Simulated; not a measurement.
## C2H5IOSi, SMILES C=C[SiH](O)I: a comparison of dispersion corrections, step by step

Computed with the Python package of the program (0.2.0).

Interactive session:
```pycon
>>> import dft as az
>>> BASIS_SET = "def2-SVP"
>>> geometry = (
...     az.Crystal.molecule()
...     .atom("C", [0.5934, 1.189, -1.0551])
...     .atom("C", [0.0521, 0.9152, 0.1394])
...     .atom("Si", [-0.1182, -0.759, 0.8487])
...     .atom("O", [0.2758, -1.9273, -0.2739])
...     .atom("I", [-2.3862, -1.0632, 1.6137])
...     .atom("H", [0.5847, 2.2858, -1.3941])
...     .atom("H", [0.9517, 0.4883, -1.7548])
...     .atom("H", [-0.261, 1.7254, 0.7872])
...     .atom("H", [0.8525, -0.9046, 2.0404])
...     .atom("H", [-0.4617, -2.0007, -0.9486])
... )
>>> setup = geometry.calculation().basis(gaussian=BASIS_SET)
>>> for name in ["blyp", "pbe0"]:
...     for correction in ("d3bj", "d4"):
...         rep = setup.functional(name, dispersion=correction).run().report
...         print(f"{name:8s} {correction:5s} total {rep['free_energy_ev']:.5f} eV, of which dispersion {1000 * rep['dispersion']['energy']['ev']:.2f} meV")
...
blyp     d3bj  total -20174.03894 eV, of which dispersion -597.14 meV
blyp     d4    total -20174.01949 eV, of which dispersion -577.69 meV
pbe0     d3bj  total -20169.26943 eV, of which dispersion -244.73 meV
pbe0     d4    total -20169.25509 eV, of which dispersion -230.39 meV
```

What to keep in mind:
- Total energies depend on the basis set; only differences at equal settings carry meaning.
- The geometry is a force-field or estimated start, not a minimum of this method, and the basis set is short of its limit. D4 holds the three-body term, and d3bj doesn't.
- def2 sets replace the cores of elements past krypton by effective core potentials.
- Hardware and time: 21 s on 1 thread of Arm Neoverse V1, with other jobs on the host, peak memory 0.31 GiB.
